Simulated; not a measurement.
# CsW: one candidate of a structure search

The task: take a trial cell of CsW to zero force and stress.

Program: an electronic-structure code. Level of theory: DFT PBE, scalar-relativistic, plane waves, PAW. These are calculated values, not measurements.

### Step 1. The system as given

It takes space group R-3m (No. 166, trigonal). Conventional cell: a = 4.985 Å, b = 4.985 Å, c = 19.351 Å, α = 90.00°, β = 90.00°, γ = 120.00°. Cs (site symmetry -3m) is surrounded by 6 W at 4.32 Å. W (site symmetry -3m) is surrounded by 6 Cs at 4.32 Å.

As a file:

```cif
data_structure
_symmetry_space_group_name_H-M 'P 1'
_symmetry_Int_Tables_number 1
_cell_length_a 7.0633
_cell_length_b 7.0633
_cell_length_c 7.0633
_cell_angle_alpha 41.329
_cell_angle_beta 41.329
_cell_angle_gamma 41.329
_cell_volume 138.83
loop_
_atom_site_label
_atom_site_type_symbol
_atom_site_fract_x
_atom_site_fract_y
_atom_site_fract_z
_atom_site_occupancy
Cs1 Cs 0.00000 0.00000 0.00000 1
W1 W 0.50000 0.50000 0.50000 1
```

Recipe of the guess: close-packed layers stacked AB|C (R-3m, No. 166). Its size is a rough estimate.

### Step 2. Probe: one point on a coarse mesh

The input, input.yaml:

```yaml
crystal:
  lattice:
    - [2.49260515, 1.43910625, 6.45032147]
    - [-2.49260515, 1.43910625, 6.45032147]
    - [0.0, -2.8782125, 6.45032147]
  atoms:
    - { symbol: Cs, position: [0.0, 0.0, 0.0] }
    - { symbol: W, position: [0.5, 0.5, 0.5] }
basis:
  ecutwfc: 420
kpoints:
  mp_grid: { grid: [6, 6, 6] }
hamiltonian:
  xc: pbe
scf:
  occupations: { method: gaussian, width: 0.1 }
  lower_state_search: "off"
output:
  forces: true
  stress: true
  eigenvalues: true
```

Launch:

```console
$ dft run input.yaml --threads 1 --pin off --max-ram 2048MiB --backend cpu --events-out ev --progress --plain --runs-dir out
```

What it wrote (excerpt; [...] marks lines left out):

```text
Warning: RAYON_NUM_THREADS=1 ignored (pool sized by the plan → 1); use --threads N
[...]
Pseudopotentials: kind: paw
Pseudopotential: Cs, paw, valence charge 9, recommended cutoff 420 eV (normal), Cs.paw
Pseudopotential: W, paw, valence charge 14, recommended cutoff 420 eV (normal), W.paw
Functional definition: PBE
[...]
Crystal: 2 atoms, lattice volume = 138.829 Å³
Basis set: ecut = 420 eV, 2721 PW (Γ), FFT grids on a1−a3, a2−a3, a3, exchange–correlation on 72×72×96 points (8 copies of the dense FFT grid, shifted against one another)
Bands: 16, of which v1, the nominal top of the filled ones, is band 12 counted from 1 (11 counted from 0)
Symmetry: 12 space group operations
Space group: R-3m (ITA 166), of the structure as read, at distance tolerance 5.2e-5 Å
k-points: 32 of 216
[...]
SCF iter   1: F=—  HF=-16046.871209 eV  |F-HF|=—  |Δ(HF+E_count)|=         —  Δρ=8.75e-3  dr2=1.88e-1  ethr=1.77e-3  ⟨swp⟩=6.1  Hψ=2974  notcnv=0
[...]
SCF iter   9: F=-16046.846882 eV  HF=-16046.846882 eV  |F-HF|=1.69e-8  |Δ(HF+E_count)|=   8.50e-8  Δρ=3.96e-6  dr2=3.81e-8  ethr=4.35e-10  ⟨swp⟩=5.3  Hψ=2171  notcnv=0
[...]
SCF converged after 9 iterations
Free energy (F): -16046.846882 eV
[...]
E sigma→0 (E₀):  -16046.797582 eV
Entropy (-TS):   -0.098599 eV (-49.299 meV/atom)
Fermi energy:    3.239132 eV
[...]
--- Forces (eV/Å), atoms counted from 1 ---
  atom   1  Cs     0.00000000     0.00000000     0.00000000
  atom   2  W      0.00000000     0.00000000    -0.00000000
[...]
--- Stress (GPa, compression-positive) ---
       -2.982858       0.000000       0.000000
        0.000000      -2.982858       0.000000
        0.000000       0.000000      -2.394266
  P = ⅓ Tr σ = -2.7867 GPa (-27.867 kbar)
--- Band table (eV; the first three rows and the last of 32) ---
  k-point 0: bands = ["-70.8768", "-35.1228", "-35.1228", "-35.0011", "-19.4044", "-6.1573", "-6.1459", "-6.1459", "0.3876", "2.8894", "3.1852", "3.1852", "3.3438", "3.3438", "5.4119", "5.4734"]
[...]
```

It took 4.9 s on 1 thread of Arm Neoverse V1, shared host; peak memory 0.4 GiB.

The probe gives pressure -2.8 GPa, largest force 0.00 eV/Å, gap on this mesh none (metal). The coarse relaxation is skipped.

### Step 3. Full relaxation

input.yaml: that of step 2 with these lines changed.

```diff
@@ -11,3 +11,3 @@
 kpoints:
-  mp_grid: { grid: [6, 6, 6] }
+  mp_grid: { grid: [12, 12, 12] }
 hamiltonian:
@@ -16,3 +16,2 @@
   occupations: { method: gaussian, width: 0.1 }
-  lower_state_search: "off"
 output:
@@ -21 +20,6 @@
   eigenvalues: true
+relax:
+  adjacent_minimum: "off"
+  f_tol: 0.01
+  max_steps: 80
+  cell: { stress_tol: 0.05 }
```

Launch:

```console
$ dft run input.yaml --threads 1 --pin off --max-ram 2048MiB --backend cpu --events-out ev --progress --plain --runs-dir out
```

What it wrote:

```text
Warning: RAYON_NUM_THREADS=1 ignored (pool sized by the plan → 1); use --threads N
basis.fft_grid_basis auto: the FFT boxes are laid along the combinations [[1, 0, -1], [0, 1, -1], [0, 0, 1]] of the cell's own vectors, 4.985, 4.985 and 7.063 Å long. The dense box has 36×36×48 points. Along the cell's own vectors, as sized, it would have 48×48×48, 1.78 times as many. Of the 12 symmetry operations that the crystal satisfies within crystal.symmetry.tolerance (time reversal apart; of a slab, those that keep its plane) the dense box along the cell's own vectors carries 12, and the one as laid loses 8 of those. basis.fft_grid_basis: typed keeps the cell's own vectors: state it where this run's energies or levels are differenced outside the engine with another run's, or held beside a run that keeps those vectors.
Engine: dft, aarch64-unknown-linux-gnu
[... 4 set-up lines as earlier in the session ...]
  parameter kappa = 0.804
  parameter beta = 0.06672455060314922
  exchange = pbe_x(kappa = kappa, mu = beta*pi^2/3)
  correlation = pbe_c(beta = beta)
Crystal: 2 atoms, lattice volume = 138.829 Å³
Basis set: ecut = 420 eV, 2721 PW (Γ), FFT grids on a1−a3, a2−a3, a3, exchange–correlation on 72×72×96 points (8 copies of the dense FFT grid, shifted against one another)
Bands: 16, of which v1, the nominal top of the filled ones, is band 12 counted from 1 (11 counted from 0)
[... 2 set-up lines as earlier in the session ...]
k-points: 189 of 1728
Non-local potential: Cs, projectors of the file, l = 0: 3, l = 1: 2, l = 2: 2, l = 3: 2
Non-local potential: W, projectors of the file, l = 0: 3, l = 1: 2, l = 2: 2, l = 3: 1
PAW form: soft (Blöchl's): semilocal exchange-correlation on the pseudo side does not see the compensation charge
PAW one-centre angular grid: Cs, 194 points (default); XC on 64 Gauss nodes
PAW one-centre angular grid: W, 590 points (default); XC on 64 Gauss nodes
Initial density: superposition of atomic densities (neutral atoms: chi_scale 0, normalization atom), corrected by the library's trained network
Initial wavefunctions: pseudopotential atomic-orbital guess
Functional: x = pbe(κ = 0.804, μ = 0.2195149727645171), c = pbe(β = 0.06672455060314922)
SCF iter   1: F=—  HF=-16046.872711 eV  |F-HF|=—  |Δ(HF+E_count)|=         —  Δρ=8.63e-3  dr2=1.82e-1  ethr=1.77e-3  ⟨swp⟩=6.1  Hψ=17760  notcnv=0
preconditioner: auto → LDOS  [metal: Δε(μ)=0.001 eV  Ē_g=5.479 eV  σ=0.100 eV  W_gap=0.01  n_scr=22 (ndim 8)  ℏωp=11.4 eV  f_vac=0.020  D(μ)=19.85/eV (n_scr^D=292)  β→1.0]
SCF iter   2: F=—  HF=-16046.930009 eV  |F-HF|=—  |Δ(HF+E_count)|=   5.73e-2  Δρ=2.37e-2  dr2=6.40e-1  ethr=7.90e-4  ⟨swp⟩=2.9  Hψ=7220  notcnv=0  recentre
SCF iter   3: F=—  HF=-16046.859871 eV  |F-HF|=—  |Δ(HF+E_count)|=   7.01e-2  Δρ=6.02e-3  dr2=8.26e-2  ethr=7.90e-4  ⟨swp⟩=2.5  Hψ=4986  notcnv=0
SCF iter   4: F=—  HF=-16046.849586 eV  |F-HF|=—  |Δ(HF+E_count)|=   1.03e-2  Δρ=1.42e-3  dr2=1.06e-2  ethr=3.59e-4  ⟨swp⟩=1.0  Hψ=3053  notcnv=0
SCF iter   5: F=—  HF=-16046.848649 eV  |F-HF|=—  |Δ(HF+E_count)|=   9.37e-4  Δρ=6.72e-4  dr2=4.81e-4  ethr=4.59e-5  ⟨swp⟩=2.0  Hψ=3642  notcnv=0
SCF iter   6: F=—  HF=-16046.848905 eV  |F-HF|=—  |Δ(HF+E_count)|=   2.56e-4  Δρ=3.08e-4  dr2=7.68e-5  ethr=2.09e-6  ⟨swp⟩=2.0  Hψ=3704  notcnv=0
SCF iter   7: F=—  HF=-16046.848953 eV  |F-HF|=—  |Δ(HF+E_count)|=   4.77e-5  Δρ=6.11e-5  dr2=3.86e-6  ethr=3.34e-7  ⟨swp⟩=2.1  Hψ=3829  notcnv=0
SCF iter   8: F=—  HF=-16046.848956 eV  |F-HF|=—  |Δ(HF+E_count)|=   3.47e-6  Δρ=1.47e-5  dr2=2.96e-7  ethr=1.68e-8  ⟨swp⟩=2.1  Hψ=4012  notcnv=0
SCF iter   9: F=-16046.848956 eV  HF=-16046.848956 eV  |F-HF|=1.79e-8  |Δ(HF+E_count)|=   8.33e-8  Δρ=4.29e-6  dr2=3.77e-8  ethr=4.35e-10  ⟨swp⟩=5.4  Hψ=12981  notcnv=0
SCF 1 converged in 9 iterations: F = -16046.848956 eV  dr2 = 3.77e-8
relax step   1: F+E_penalty+E_count = -16046.84895627 eV  Δ(F+E_penalty+E_count) = +0.000e0 eV  max|allowed force component| = 3.576e-29 eV/Å  Δτ_max = 0.0000 Å  P = -2.798 GPa  Ω = 138.829 Å³  (9 SCF iters, dr2 threshold 1.00e-7 eV, accepted)
Crystal: 2 atoms, lattice volume = 126.287 Å³
Basis set: ecut = 420 eV, 2433 PW (Γ), FFT grids on a1−a3, a2−a3, a3, exchange–correlation on 72×72×96 points (8 copies of the dense FFT grid, shifted against one another)
Initial density: handed on by an earlier stage of this run
Initial wavefunctions: those handed on with the density
iter 1 solved again at ethr=7.52e-4 eV; its pass at ethr=3.10e-3 eV (dr2=1.73e-1 eV) is discarded
SCF iter   1: F=—  HF=-16047.119688 eV  |F-HF|=—  |Δ(HF+E_count)|=         —  Δρ=7.20e-3  dr2=1.75e-1  ethr=7.52e-4  ⟨swp⟩=1.0  Hψ=20195  notcnv=0
preconditioner: auto → LDOS  [metal: Δε(μ)=0.001 eV  Ē_g=5.718 eV  σ=0.100 eV  W_gap=0.00  n_scr=22 (ndim 8)  ℏωp=11.9 eV  f_vac=0.011  D(μ)=15.83/eV (n_scr^D=230)  β→1.0]
SCF iter   2: F=—  HF=-16047.109546 eV  |F-HF|=—  |Δ(HF+E_count)|=   1.01e-2  Δρ=1.04e-2  dr2=1.25e-1  ethr=7.52e-4  ⟨swp⟩=2.1  Hψ=4204  notcnv=0
SCF iter   3: F=—  HF=-16047.094421 eV  |F-HF|=—  |Δ(HF+E_count)|=   1.51e-2  Δρ=3.06e-3  dr2=3.02e-2  ethr=5.44e-4  ⟨swp⟩=1.0  Hψ=3024  notcnv=0
SCF iter   4: F=—  HF=-16047.090966 eV  |F-HF|=—  |Δ(HF+E_count)|=   3.45e-3  Δρ=1.01e-3  dr2=3.99e-3  ethr=1.31e-4  ⟨swp⟩=1.6  Hψ=3324  notcnv=0
SCF iter   5: F=—  HF=-16047.091447 eV  |F-HF|=—  |Δ(HF+E_count)|=   4.80e-4  Δρ=2.08e-4  dr2=8.30e-5  ethr=1.74e-5  ⟨swp⟩=2.0  Hψ=3877  notcnv=0
SCF iter   6: F=—  HF=-16047.091515 eV  |F-HF|=—  |Δ(HF+E_count)|=   6.85e-5  Δρ=6.63e-5  dr2=6.48e-6  ethr=3.61e-7  ⟨swp⟩=2.5  Hψ=5286  notcnv=0
SCF iter   7: F=—  HF=-16047.091520 eV  |F-HF|=—  |Δ(HF+E_count)|=   5.03e-6  Δρ=1.39e-5  dr2=2.71e-7  ethr=2.82e-8  ⟨swp⟩=2.0  Hψ=4212  notcnv=0
SCF iter   8: F=-16047.091520 eV  HF=-16047.091520 eV  |F-HF|=1.73e-8  |Δ(HF+E_count)|=   2.76e-8  Δρ=3.20e-6  dr2=1.71e-8  ethr=8.70e-10  ⟨swp⟩=5.9  Hψ=13585  notcnv=0
SCF 2 converged in 8 iterations: F = -16047.091520 eV  dr2 = 1.71e-8
relax step   2: F+E_penalty+E_count = -16047.09152036 eV  Δ(F+E_penalty+E_count) = -2.426e-1 eV  max|allowed force component| = 5.206e-29 eV/Å  Δτ_max = 0.0000 Å  P = -3.233 GPa  Ω = 126.287 Å³  energy of the carried Pulay correction = +3.799e-4 eV  (8 SCF iters, dr2 threshold 2.00e-7 eV, accepted)
Crystal: 2 atoms, lattice volume = 110.271 Å³
Basis set: ecut = 420 eV, 2187 PW (Γ), FFT grids on a1−a3, a2−a3, a3, exchange–correlation on 72×72×96 points (8 copies of the dense FFT grid, shifted against one another)
iter 1 solved again at ethr=1.43e-3 eV; its pass at ethr=3.10e-3 eV (dr2=3.28e-1 eV) is discarded
SCF iter   1: F=—  HF=-16047.529041 eV  |F-HF|=—  |Δ(HF+E_count)|=         —  Δρ=1.06e-2  dr2=3.32e-1  ethr=1.43e-3  ⟨swp⟩=1.0  Hψ=20422  notcnv=0
preconditioner: auto → Kerker (q_TF=auto, 2.101 Å⁻¹)  [metal: Δε(μ)=0.001 eV  Ē_g=5.803 eV  σ=0.100 eV  W_gap=0.01  n_scr=22 (ndim 8)  ℏωp=12.7 eV  f_vac=0.000  D(μ)=12.01/eV (n_scr^D=170)]
SCF iter   2: F=—  HF=-16047.477848 eV  |F-HF|=—  |Δ(HF+E_count)|=   5.12e-2  Δρ=2.81e-3  dr2=1.69e-2  ethr=1.43e-3  ⟨swp⟩=2.0  Hψ=4084  notcnv=0
SCF iter   3: F=—  HF=-16047.476074 eV  |F-HF|=—  |Δ(HF+E_count)|=   1.77e-3  Δρ=1.63e-3  dr2=7.21e-3  ethr=7.34e-5  ⟨swp⟩=1.0  Hψ=3026  notcnv=0
SCF iter   4: F=—  HF=-16047.474462 eV  |F-HF|=—  |Δ(HF+E_count)|=   1.61e-3  Δρ=3.57e-4  dr2=5.68e-4  ethr=3.13e-5  ⟨swp⟩=2.1  Hψ=3920  notcnv=0
SCF iter   5: F=—  HF=-16047.474347 eV  |F-HF|=—  |Δ(HF+E_count)|=   1.15e-4  Δρ=1.84e-4  dr2=7.06e-5  ethr=2.47e-6  ⟨swp⟩=2.1  Hψ=3737  notcnv=0
SCF iter   6: F=—  HF=-16047.474360 eV  |F-HF|=—  |Δ(HF+E_count)|=   1.35e-5  Δρ=2.04e-4  dr2=3.80e-5  ethr=3.07e-7  ⟨swp⟩=2.9  Hψ=4818  notcnv=0
SCF iter   7: F=—  HF=-16047.474359 eV  |F-HF|=—  |Δ(HF+E_count)|=   8.57e-7  Δρ=4.01e-5  dr2=1.93e-6  ethr=1.65e-7  ⟨swp⟩=1.9  Hψ=4645  notcnv=0
SCF iter   8: F=-16047.474361 eV  HF=-16047.474361 eV  |F-HF|=5.30e-8  |Δ(HF+E_count)|=   2.11e-6  Δρ=8.63e-6  dr2=1.91e-7  ethr=8.70e-10  ⟨swp⟩=3.8  Hψ=13698  notcnv=0
SCF 3 converged in 8 iterations: F = -16047.474361 eV  dr2 = 1.91e-7
relax step   3: F+E_penalty+E_count = -16047.47436146 eV  Δ(F+E_penalty+E_count) = -3.828e-1 eV  max|allowed force component| = 1.683e-29 eV/Å  Δτ_max = 0.0000 Å  P = -3.982 GPa  Ω = 110.271 Å³  energy of the carried Pulay correction = +9.366e-4 eV  (8 SCF iters, dr2 threshold 2.00e-7 eV, accepted)
[... from here on, the SCF cycles and remarks between the steps are left out ...]
relax step   4: F+E_penalty+E_count = -16047.92148266 eV  Δ(F+E_penalty+E_count) = -4.471e-1 eV  max|allowed force component| = 3.313e-29 eV/Å  Δτ_max = 0.0000 Å  P = -4.957 GPa  Ω = 96.497 Å³  energy of the carried Pulay correction = +1.496e-3 eV  (8 SCF iters, dr2 threshold 2.00e-7 eV, accepted)
relax step   5: F+E_penalty+E_count = -16048.45202539 eV  Δ(F+E_penalty+E_count) = -5.305e-1 eV  max|allowed force component| = 1.052e-29 eV/Å  Δτ_max = 0.0000 Å  P = -6.083 GPa  Ω = 84.885 Å³  energy of the carried Pulay correction = +2.041e-3 eV  (8 SCF iters, dr2 threshold 2.00e-7 eV, accepted)
relax step   6: F+E_penalty+E_count = -16049.07526251 eV  Δ(F+E_penalty+E_count) = -6.232e-1 eV  max|allowed force component| = 1.052e-29 eV/Å  Δτ_max = 0.0000 Å  P = -7.049 GPa  Ω = 74.831 Å³  energy of the carried Pulay correction = +2.580e-3 eV  (8 SCF iters, dr2 threshold 2.00e-7 eV, accepted)
relax step   7: F+E_penalty+E_count = -16049.76196420 eV  Δ(F+E_penalty+E_count) = -6.867e-1 eV  max|allowed force component| = 2.787e-29 eV/Å  Δτ_max = 0.0000 Å  P = -7.156 GPa  Ω = 65.862 Å³  energy of the carried Pulay correction = +3.127e-3 eV  (7 SCF iters, dr2 threshold 2.00e-7 eV, accepted)
relax step   8: F+E_penalty+E_count = -16050.43333023 eV  Δ(F+E_penalty+E_count) = -6.714e-1 eV  max|allowed force component| = 4.207e-29 eV/Å  Δτ_max = 0.0000 Å  P = -5.237 GPa  Ω = 58.289 Å³  energy of the carried Pulay correction = +3.647e-3 eV  (7 SCF iters, dr2 threshold 2.00e-7 eV, accepted)
relax step   9: F+E_penalty+E_count = -16050.78358178 eV  Δ(F+E_penalty+E_count) = -3.503e-1 eV  max|allowed force component| = 2.524e-29 eV/Å  Δτ_max = 0.0000 Å  P = +2.572 GPa  Ω = 51.234 Å³  energy of the carried Pulay correction = +4.187e-3 eV  (8 SCF iters, dr2 threshold 2.00e-7 eV, accepted)
relax step  10: F+E_penalty+E_count = -16050.82621179 eV  Δ(F+E_penalty+E_count) = -4.263e-2 eV  max|allowed force component| = 6.942e-29 eV/Å  Δτ_max = 0.0000 Å  P = -0.012 GPa  Ω = 54.099 Å³  energy of the carried Pulay correction = +3.958e-3 eV  (7 SCF iters, dr2 threshold 2.00e-7 eV, accepted)
relax step  11: F+E_penalty+E_count = -16050.82706247 eV  Δ(F+E_penalty+E_count) = -8.507e-4 eV  max|allowed force component| = 3.366e-29 eV/Å  Δτ_max = 0.0000 Å  P = +0.193 GPa  Ω = 54.171 Å³  energy of the carried Pulay correction = +3.952e-3 eV  (5 SCF iters, dr2 threshold 2.00e-7 eV, accepted)
relax step  12: F+E_penalty+E_count = -16050.82713862 eV  Δ(F+E_penalty+E_count) = -7.615e-5 eV  max|allowed force component| = 8.415e-30 eV/Å  Δτ_max = 0.0000 Å  P = -0.036 GPa  Ω = 54.356 Å³  energy of the carried Pulay correction = +3.937e-3 eV  (5 SCF iters, dr2 threshold 1.45e-7 eV, accepted)
Basis set: ecut = 420 eV, 1065 PW (Γ), FFT grids on a1−a3, a2−a3, a3, exchange–correlation on 48×48×96 points (8 copies of the dense FFT grid, shifted against one another)
Initial wavefunctions: pseudopotential atomic-orbital guess (no wavefunctions were taken with the density)
iter 1 solved again at ethr=1.75e-6 eV; its pass at ethr=3.10e-3 eV (dr2=4.02e-4 eV) is discarded
SCF iter   1: F=—  HF=-16050.826140 eV  |F-HF|=—  |Δ(HF+E_count)|=         —  Δρ=2.33e-4  dr2=3.79e-6  ethr=1.75e-6  ⟨swp⟩=2.2  Hψ=24704  notcnv=0
preconditioner: auto → Kerker (q_TF=auto, 2.364 Å⁻¹)  [metal: Δε(μ)=0.001 eV  Ē_g=7.551 eV  σ=0.100 eV  W_gap=0.01  n_scr=10 (ndim 8)  ℏωp=18.2 eV  f_vac=0.000  D(μ)=3.62/eV (n_scr^D=36)]
SCF iter   2: F=—  HF=-16050.826142 eV  |F-HF|=—  |Δ(HF+E_count)|=   1.56e-6  Δρ=1.22e-4  dr2=1.02e-6  ethr=1.65e-8  ⟨swp⟩=2.1  Hψ=4724  notcnv=0
SCF iter   3: F=—  HF=-16050.826144 eV  |F-HF|=—  |Δ(HF+E_count)|=   1.82e-6  Δρ=5.22e-6  dr2=7.35e-9  ethr=4.42e-9  ⟨swp⟩=2.0  Hψ=4978  notcnv=0
SCF iter   4: F=—  HF=-16050.826144 eV  |F-HF|=—  |Δ(HF+E_count)|=   1.93e-9  Δρ=1.14e-6  dr2=8.58e-10  ethr=3.19e-11  ⟨swp⟩=2.1  Hψ=3712  notcnv=0
SCF iter   5: F=—  HF=-16050.826144 eV  |F-HF|=—  |Δ(HF+E_count)|=  8.00e-11  Δρ=3.95e-7  dr2=1.14e-10  ethr=3.73e-12  ⟨swp⟩=2.5  Hψ=4642  notcnv=0
SCF iter   6: F=-16050.826144 eV  HF=-16050.826144 eV  |F-HF|=0.00e0  |Δ(HF+E_count)|=  3.64e-12  Δρ=6.64e-8  dr2=2.25e-12  ethr=1.00e-12  ⟨swp⟩=5.7  Hψ=12250  notcnv=0
SCF 13 converged in 6 iterations: F = -16050.826144 eV  dr2 = 2.25e-12
relax step  13: F+E_penalty+E_count = -16050.82614354 eV  Δ(F+E_penalty+E_count) = +9.951e-4 eV  max|allowed force component| = 2.524e-29 eV/Å  Δτ_max = 0.0000 Å  P = -0.043 GPa  Ω = 54.356 Å³  stress off target by 4.67e-2 GPa  SCF on the basis re-selected at this cell (its energy is not comparable with the rows above)  (6 SCF iters)
basis re-selected at this cell: Δ(F+E_penalty+E_count) = +9.951e-4 eV, ΔP = -0.007 GPa vs the last step (what re-selecting the basis moved, of the pressure what is left beyond the Pulay correction that the steps carried, after the strain that the cell walked since its last selection, with what the two solves' SCF thresholds leave and, on support functions, any second-order correction that the steps lacked; it is no measure of the basis error at this ecutwfc). The dense FFT grid was sized anew with the basis: this SCF ran on 24×24×48 points, the steps before it on 36×36×48, so part of this shift can come from that change (see relax.cell in the input reference). This SCF's stress stands 4.67e-2 GPa from its target on what of the cell is left free (relax.cell.stress_tol is 5.00e-2 GPa) and its largest allowed force component is 2.52e-29 eV/Å (relax.f_tol is 1.00e-2 eV/Å): within both
SCF converged after 6 iterations
Free energy (F): -16050.826144 eV
Harris-Foulkes:  -16050.826144 eV  (|F-HF|=0.00e0)
Internal energy: -16050.808043 eV  (E = F + TS)
E sigma→0 (E₀):  -16050.817093 eV
Entropy (-TS):   -0.018100 eV (-9.050 meV/atom)
Fermi energy:    12.734309 eV
--- Per-component energies (eV) ---
  E_band       = -200.436059
  E_kinetic    = 588.896101
  E_local      = -1256.417185  (includes V_loc(G=0)·N_el)
  E_nonlocal   = 33.406305
  E_hartree    = 470.795800
  E_xc         = -439.021720
  E_vxc        = -362.592281  (∫ρ·V_xc dr)
  E_paw        = -13629.152801  (= ΣΔE_a)
  E_vpaw       = -145.320551  (= ΣTr[D̂ρ^β])
  E_aug_tail   = -0.000060  (compensation charges beyond the density's cutoff)
  E_ewald      = -1819.314482
  E_smearing   = -0.018100  (= −TS)
  E_closure    = 0.000000  (closes the sum)
  Σ components = -16050.826144   (vs F -16050.826144, Δ=0.00e0)
--- Forces (eV/Å), atoms counted from 1 ---
  atom   1  Cs     0.00000000    -0.00000000     0.00000000
  atom   2  W      0.00000000     0.00000000     0.00000000
  max |Σ_I F_I| component: 8.41e-29 eV/Å
--- Stress (GPa, compression-positive) ---
       -0.046730      -0.000000       0.000000
       -0.000000      -0.046730      -0.000000
        0.000000      -0.000000      -0.036144
  P = ⅓ Tr σ = -0.0432 GPa (-0.432 kbar)
--- Band table (eV; the first three rows and the last of 189) ---
  k-point 0: bands = ["-61.1737", "-25.3779", "-25.1092", "-25.1092", "-11.8524", "1.6962", "5.9322", "5.9322", "7.0242", "11.3751", "12.8940", "12.8940", "14.8520", "14.8520", "14.9500", "15.8454"]
  k-point 1: bands = ["-61.1723", "-25.3747", "-25.1339", "-25.1152", "-11.7563", "1.7871", "5.2834", "5.7800", "7.2464", "11.4858", "12.7289", "13.0666", "14.0035", "14.8091", "15.6655", "16.3074"]
  k-point 2: bands = ["-61.1683", "-25.3660", "-25.2009", "-25.1314", "-11.4788", "2.0490", "3.7928", "5.3951", "7.8664", "11.7432", "12.3804", "13.1744", "13.5683", "14.6855", "15.3926", "16.0913"]
  k-point 188: bands = ["-61.1737", "-25.3780", "-25.1092", "-25.1092", "-11.8490", "1.5325", "5.9303", "5.9303", "7.6869", "12.0653", "12.5557", "12.9037", "12.9037", "14.8931", "14.8931", "15.8365"]
--- Relaxed structure (12 steps of the walk, 12 accepted, 1 SCFs on fresh bases) ---
  F+E_penalty+E_count = -16050.82614354 eV   max|allowed force component| = 2.524e-29 eV/Å   (the final SCF, on the basis selected at the relaxed cell)
  cell:  # Å, volume = 54.3564 Å³
    - [1.5507377211088247, 0.8953188407246874, 6.525041669602513]
    - [-1.5507377211088247, 0.8953188407246874, 6.525041669602513]
    - [-2.2230655418437126e-34, -1.7906376814493727, 6.525041669602513]
  atoms:
    - { symbol: Cs, position: [1.1881720989222586e-34, 1.1781114549990443e-34, 1.2101513739300444e-34] }
    - { symbol: W, position: [0.5, 0.5, 0.5] }
```

Wall time 5.2 min (1 thread of Arm Neoverse V1, shared host); peak memory 0.67 GiB.

Relaxation path:

```
step  energy from step 1 (eV/cell)  largest force component (eV/Å)  pressure (GPa)  volume (Å³)
   1                        0.0000                          0.0000           -2.80       138.83
   2                       -0.2426                          0.0000           -3.23       126.29
   3                       -0.6254                          0.0000           -3.98       110.27
   4                       -1.0725                          0.0000           -4.96        96.50
   5                       -1.6031                          0.0000           -6.08        84.88
   6                       -2.2263                          0.0000           -7.05        74.83
   7                       -2.9130                          0.0000           -7.16        65.86
   8                       -3.5844                          0.0000           -5.24        58.29
   9                       -3.9346                          0.0000            2.57        51.23
  10                       -3.9773                          0.0000           -0.01        54.10
  11                       -3.9781                          0.0000            0.19        54.17
  12                       -3.9782                          0.0000           -0.04        54.36
  13                       -3.9772                          0.0000           -0.04        54.36
```

Step 1 is the start. Step 13 repeats the geometry before it on a plane-wave basis chosen anew for that cell, so its energy need not be comparable with the rows above.

Lengths and angles in the start's conventional setting:

|  | before | after | change |
| --- | --- | --- | --- |
| a (Å) | 4.985 | 3.101 | -37.8 % |
| b (Å) | 4.985 | 3.101 | -37.8 % |
| c (Å) | 19.351 | 19.575 | +1.2 % |
| volume (Å³/atom) | 69.41 | 27.18 | -60.8 % |
| shortest distance (Å) | 4.323 | 3.101 | -28.3 % |
| space group (0.01 Å) | R-3m | R-3m | same |

Forces and stress were held to the start's 12 operations: a distortion of lower symmetry was not tested.

(Continued in part 2 of 2.)
